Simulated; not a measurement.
# InO2 (doublet): from Hartree-Fock to the top rungs at distance In1–O2 = 1.520 Å, def2-SVP

One table from this session's results is given with a row withheld; the runs are named, their logs left out.

Computed with an electronic-structure code, Gaussian basis. Level: def2-SVP, core rule «outside noble gas», up to 11 orbitals frozen.

To be run: UHF; CCSD(T) on ROHF; CCSD(T) on UHF; BCCD(T) on ROHF; CISD; CCSDT(Q) on ROHF; CCSDT(Q) on UHF; CASSCF and MRCISD+Q, 3 electrons in 3 orbitals; CASSCF and NEVPT2, 3 electrons in 3 orbitals.

28 further runs of the same task are left out: 8 for a known fault of the program, 2 for a mislabelled method, 14 that didn't finish, 4 set aside as unsound or not needed.

**What is computed**

The geometry derives from a PBE0/def2-TZVP stationary point (not a proven minimum). One bond is set to the value named and the two fragments are kept rigid. No spin-orbit coupling is included. Elements past krypton take def2 core potentials.

3 atoms, charge 0, spin multiplicity 2.

Atoms are counted from 1 here; the program's logs count them from 0.

Bond lengths: In1–O2 1.520 Å, In1–O3 1.862 Å. Angles: O2–In1–O3 180.0°.

Geometry (Å):

```csv
atom,x (Å),y (Å),z (Å)
In1,0.0000,0.0000,-0.1141
O2,0.0000,0.0000,-1.6341
O3,0.0000,0.0000,1.7482
```

Set-up of the first run:

in.yaml reads:

```yaml
crystal:
  periodic: [false, false, false]
  atoms:
    - {symbol: In, position_ang: [0.000000, 0.000000, -0.114115]}
    - {symbol: O, position_ang: [0.000000, 0.000000, -1.634115]}
    - {symbol: O, position_ang: [0.000000, 0.000000, 1.748230]}
basis:
  gaussian: {orbitals: def2-SVP}
magnetization: {spin_polarized: true, initial_magnetization: 1}
hamiltonian: {xc: hf}
output: {orbitals: {seedname: orbitals}}
```

On the command line:

```sh
> dft run in.yaml --threads 1 --pin off --events-out ev --progress --plain --max-ram 2393MiB
```

Steps of the session up to this table: UHF; CCSD(T) on ROHF; CCSD(T) on UHF; BCCD(T) on ROHF; CISD; CCSDT(Q) on ROHF; CCSDT(Q) on UHF; CASSCF and MRCISD+Q, 3 electrons in 3 orbitals; CASSCF and NEVPT2, 3 electrons in 3 orbitals.

One of the session's tables, all rows but one given; the rest of the session is left out.

```
       method  from RCCSDT(Q) (meV)
          RHF              +11150.2
          UHF              +11042.8
         RMP2                +572.8
         UMP2                +566.4
        RCCSD                +426.0
        UCCSD                +422.5
     RCCSD(T)                 +73.1
     UCCSD(T)                     ?
      BCCD(T)                 +62.6
       RCCSDT                 +37.7
       UCCSDT                 +35.6
    RCCSDT(Q)                     0
    UCCSDT(Q)                 -32.0
  CASSCF pair              +10585.5
  NEVPT2 pair                +614.5
  MRCISD pair               +1297.7
MRCISD+Q pair                +336.4
```

Q: Estimate the row for UCCSD(T) from the others.

**Answer.** from RCCSDT(Q) (meV): +70.6. In the column «from RCCSDT(Q) (meV)» it lies between BCCD(T) (+62.6) and RCCSD(T) (+73.1).

Timing: 9 timed runs behind this (inputs of 3 atoms) took 2.4 s to 1.7 min of wall time each (median 10 s), on one thread of Intel Xeon Platinum 8375C. Of these: BCCD(T)/def2-SVP, 6 s; CCSD(T)/def2-SVP (2 runs), 5.5 to 17 s each; CCSDT(Q)/def2-SVP (2 runs), 1.7 min each. The times give a sense of scale, and aren't a controlled comparison. The hosts were shared with other jobs. The program was a development build.
